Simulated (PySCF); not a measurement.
# C5H11AsO: runs on many settings

Which settings matter for C5H11AsO (`O[C@@H]1CCC[AsH]C1`)?

Programs: PySCF 2.14.0, with density-fitted response routines of our own. Each step states its level of theory. These are calculated values for one molecule in the gas phase, unless marked as measured. Atoms count from 0, in the outputs and in this text.

### Step 1. The molecule as given

18 atoms, charge 0, multiplicity 1; geometry from: GFN2-xTB.

Bonds of the start (Å): O0–C1 1.42, C1–C2 1.54, C2–C3 1.53, C3–C4 1.52, C4–As5 1.99, As5–C6 1.98, C6–C1 1.52, O0–H7 0.96, C1–H8 1.11, C2–H9 1.10, C2–H10 1.09, C3–H11 1.09, C3–H12 1.09, C4–H13 1.09, C4–H14 1.09, As5–H15 1.52, C6–H16 1.09, C6–H17 1.09.

### Step 2. Shielding tensors: HF/3-21G

What the job is given:

```
{"job": {"kind": "nmr", "xc": "HF", "basis": "3-21G", "pop": false}, "charge": 0, "multiplicity": 1}
O     -1.510712     0.004962     1.148786
C     -1.346763     0.118978    -0.252577
C     -0.513712    -1.042457    -0.812935
C      0.807136    -1.248154    -0.071490
C      1.714587    -0.025765    -0.141528
As     0.843254     1.495194     0.797669
C     -0.676540     1.466497    -0.467502
H     -1.926487    -0.839233     1.353198
H     -2.338198     0.099902    -0.741201
H     -1.104230    -1.962504    -0.746202
H     -0.321900    -0.848056    -1.870559
H      1.312380    -2.119504    -0.500418
H      0.595598    -1.474930     0.978237
H      1.902053     0.241640    -1.185329
H      2.677094    -0.258570     0.322943
H      1.615576     2.559544     0.032222
H     -0.351718     1.575152    -1.503692
H     -1.386178     2.263624    -0.237918
```

Method: GIAO HF/3-21G NMR shielding, non-relativistic, gas phase.

Run with:

```sh
$ OMP_NUM_THREADS=1 python probes_run.py task.json out
```

The driver reads the jobs from task.json and runs them one after another.

Log:

```text
final grid: 139416 points
cycle   1  E = -2492.4327264914  dE = -6.802e-01  |g| = 5.755e-01  |ddm| = 3.925e+00
cycle   2  E = -2492.5174817713  dE = -8.476e-02  |g| = 2.818e-01  |ddm| = 8.553e-01
cycle   3  E = -2492.5327258952  dE = -1.524e-02  |g| = 5.967e-02  |ddm| = 3.392e-01
cycle   4  E = -2492.5338707300  dE = -1.145e-03  |g| = 9.605e-03  |ddm| = 1.073e-01
cycle   5  E = -2492.5339132987  dE = -4.257e-05  |g| = 2.576e-03  |ddm| = 2.286e-02
cycle   6  E = -2492.5339171190  dE = -3.820e-06  |g| = 6.894e-04  |ddm| = 8.936e-03
cycle   7  E = -2492.5339173524  dE = -2.333e-07  |g| = 2.060e-04  |ddm| = 1.723e-03
cycle   8  E = -2492.5339173772  dE = -2.481e-08  |g| = 4.141e-05  |ddm| = 5.604e-04
cycle   9  E = -2492.5339173783  dE = -1.126e-09  |g| = 1.245e-05  |ddm| = 1.184e-04
cycle  10  E = -2492.5339173784  dE = -9.277e-11  |g| = 4.071e-06  |ddm| = 2.591e-05
converged SCF energy = -2492.5339173784

GIAO shielding tensors (ppm)
atom      isotropic    diamagn.    paramagn.     s11        s22        s33       span
  0 O      317.639     387.191     -69.551    271.222    291.744    389.953    118.731
  1 C      161.944     232.366     -70.422    142.557    152.747    190.527     47.970
  2 C      183.807     238.531     -54.725    175.957    182.533    192.930     16.973
  3 C      197.618     236.339     -38.721    190.924    195.424    206.506     15.582
  4 C      201.392     243.606     -42.214    195.019    200.827    208.331     13.313
  5 As    2023.650    2854.530    -830.880   1977.876   2027.500   2065.574     87.699
  6 C      193.110     245.103     -51.993    176.757    195.724    206.849     30.092
  7 H       33.927      30.708       3.219     25.175     28.609     47.997     22.823
  8 H       29.654      31.488      -1.834     25.837     26.335     36.789     10.951
  9 H       32.515      32.205       0.310     27.294     30.025     40.225     12.931
 10 H       32.703      30.548       2.155     29.162     29.698     39.249     10.087
 11 H       32.110      31.816       0.294     25.205     29.774     41.351     16.147
 12 H       32.072      27.569       4.503     28.559     29.892     37.766      9.207
 13 H       32.405      30.204       2.201     27.060     30.197     39.959     12.899
 14 H       32.561      31.149       1.412     26.463     29.399     41.820     15.357
 15 H       29.917      28.691       1.226     23.194     24.706     41.852     18.658
 16 H       32.420      30.469       1.950     27.486     29.591     40.182     12.696
 17 H       31.687      31.423       0.264     26.308     28.564     40.189     13.881
```

Run time: 4.5 s. Hardware: 1 thread of Intel Xeon Platinum 8375C at 2.90GHz, shared host; peak memory 0.6 GiB.

Shifts follow as δ = σ(reference) − σ, with reference shieldings (ppm) from runs at the same level and on the same kind of geometry: ¹H TMS 33.88, ¹³C TMS 215.0, ¹⁷O H2O 340.7. The references are single molecules in the gas phase, so shifts against H2O, NH3, PH3, H3PO4 or CFCl3 are not on the usual liquid scales and can be off by tens of ppm.

```
atoms                                                 environment  σ (ppm)  δ (ppm)
   C1                                          sp3 CH bonded to O    161.9     53.1
   C2                                           sp3 CH2 in a ring    183.8     31.2
   C6                                        sp3 CH2 bonded to As    193.1     21.9
   C3                                           sp3 CH2 in a ring    197.6     17.4
   C4                                        sp3 CH2 bonded to As    201.4     13.7
   H8                           hydrogen on an sp3 CH bonded to O    29.65     4.23
  H15  hydrogen on an arsenic bonded to 2 C, in a 6-membered ring    29.92     3.96
  H17                         hydrogen on an sp3 CH2 bonded to As    31.69     2.19
  H12                            hydrogen on an sp3 CH2 in a ring    32.07     1.81
  H11                            hydrogen on an sp3 CH2 in a ring    32.11     1.77
  H13                         hydrogen on an sp3 CH2 bonded to As    32.41     1.48
  H16                         hydrogen on an sp3 CH2 bonded to As    32.42     1.46
   H9                            hydrogen on an sp3 CH2 in a ring    32.51     1.37
  H14                         hydrogen on an sp3 CH2 bonded to As    32.56     1.32
  H10                            hydrogen on an sp3 CH2 in a ring    32.70     1.18
   H7                               hydrogen on an alcohol oxygen    33.93    -0.05
   O0                                              alcohol oxygen    317.6     23.1
  As5              arsenic bonded to 2 C, H, in a 6-membered ring     2024        –
```

Ring of atoms C1, C2, C3, C4, As5, C6: NICS(0) -4.2, NICS(1) -3.1, NICS(1)zz 3.5 ppm (means of both faces). The ring holds saturated atoms, so no π current runs round it: these values come from its σ bonds, any local π bonds and neighbouring rings, and say nothing of aromaticity.

### Step 3. Shielding tensors: PBE0/3-21G

Settings changed since step 2:

```diff
@@ -1,2 +1,2 @@
-{"job": {"kind": "nmr", "xc": "HF", "basis": "3-21G", "pop": false}, "charge": 0, "multiplicity": 1}
+{"job": {"kind": "nmr", "xc": "PBE0", "basis": "3-21G", "pop": false}, "charge": 0, "multiplicity": 1}
 O     -1.510712     0.004962     1.148786
```

Method: GIAO PBE0/3-21G NMR shielding, non-relativistic, gas phase.

Log:

```text
coarse grid: 65608 points
cycle   1  E = -2495.3293689591  dE = -1.294e+00  |g| = 6.301e-01  |ddm| = 4.021e+00
cycle   2  E = -2495.2795594846  dE =  4.981e-02  |g| = 8.252e-01  |ddm| = 1.703e+00
cycle   3  E = -2495.4165596074  dE = -1.370e-01  |g| = 6.217e-02  |ddm| = 1.021e+00
cycle   4  E = -2495.4172746217  dE = -7.150e-04  |g| = 2.714e-02  |ddm| = 1.102e-01
cycle   5  E = -2495.4174523509  dE = -1.777e-04  |g| = 5.591e-03  |ddm| = 4.202e-02
cycle   6  E = -2495.4174622291  dE = -9.878e-06  |g| = 1.346e-03  |ddm| = 1.047e-02
final grid: 139416 points
cycle   7  E = -2495.4173818659  dE = -2.742e-08  |g| = 1.507e-03  |ddm| = 4.199e-03
cycle   8  E = -2495.4173815327  dE =  3.332e-07  |g| = 1.939e-03  |ddm| = 4.225e-03
cycle   9  E = -2495.4173824909  dE = -9.582e-07  |g| = 1.472e-04  |ddm| = 2.308e-03
cycle  10  E = -2495.4173824962  dE = -5.318e-09  |g| = 1.602e-05  |ddm| = 1.982e-04
cycle  11  E = -2495.4173824962  dE = -5.366e-11  |g| = 5.090e-06  |ddm| = 2.700e-05
converged SCF energy = -2495.4173824962

GIAO shielding tensors (ppm)
atom      isotropic    diamagn.    paramagn.     s11        s22        s33       span
  0 O      293.602     385.060     -91.458    250.540    268.055    362.210    111.670
  1 C      149.860     234.539     -84.679    129.371    140.733    179.478     50.107
  2 C      174.669     240.244     -65.575    167.189    172.309    184.509     17.319
  3 C      188.516     238.036     -49.520    180.441    185.505    199.601     19.160
  4 C      191.112     243.691     -52.579    185.097    190.710    197.530     12.433
  5 As    1914.045    2855.438    -941.393   1855.886   1918.334   1967.916    112.030
  6 C      183.134     245.574     -62.440    166.810    186.333    196.260     29.449
  7 H       33.547      30.518       3.028     25.342     28.659     46.639     21.296
  8 H       28.754      30.610      -1.856     25.158     25.638     35.464     10.306
  9 H       31.823      31.588       0.234     26.975     29.496     38.996     12.020
 10 H       31.746      30.291       1.456     28.493     28.948     37.798      9.305
 11 H       31.517      31.086       0.431     24.953     29.406     40.193     15.240
 12 H       31.103      27.546       3.557     27.773     29.109     36.428      8.655
 13 H       31.499      29.817       1.682     26.115     29.684     38.697     12.582
 14 H       31.732      30.451       1.281     25.934     28.870     40.391     14.457
 15 H       29.083      28.209       0.874     22.481     23.836     40.932     18.450
 16 H       31.410      30.153       1.256     26.562     28.937     38.730     12.168
 17 H       30.923      30.849       0.073     25.888     27.986     38.894     13.006
```

Run time: 11 s. Hardware: 1 thread of Intel Xeon Platinum 8375C at 2.90GHz, shared host; peak memory 0.59 GiB.

In short: δ C1 59.6, C2 34.8, C6 26.4, C3 21.0, H8 4.52, H15 4.19 ppm.

(Continued in part 2 of 3.)
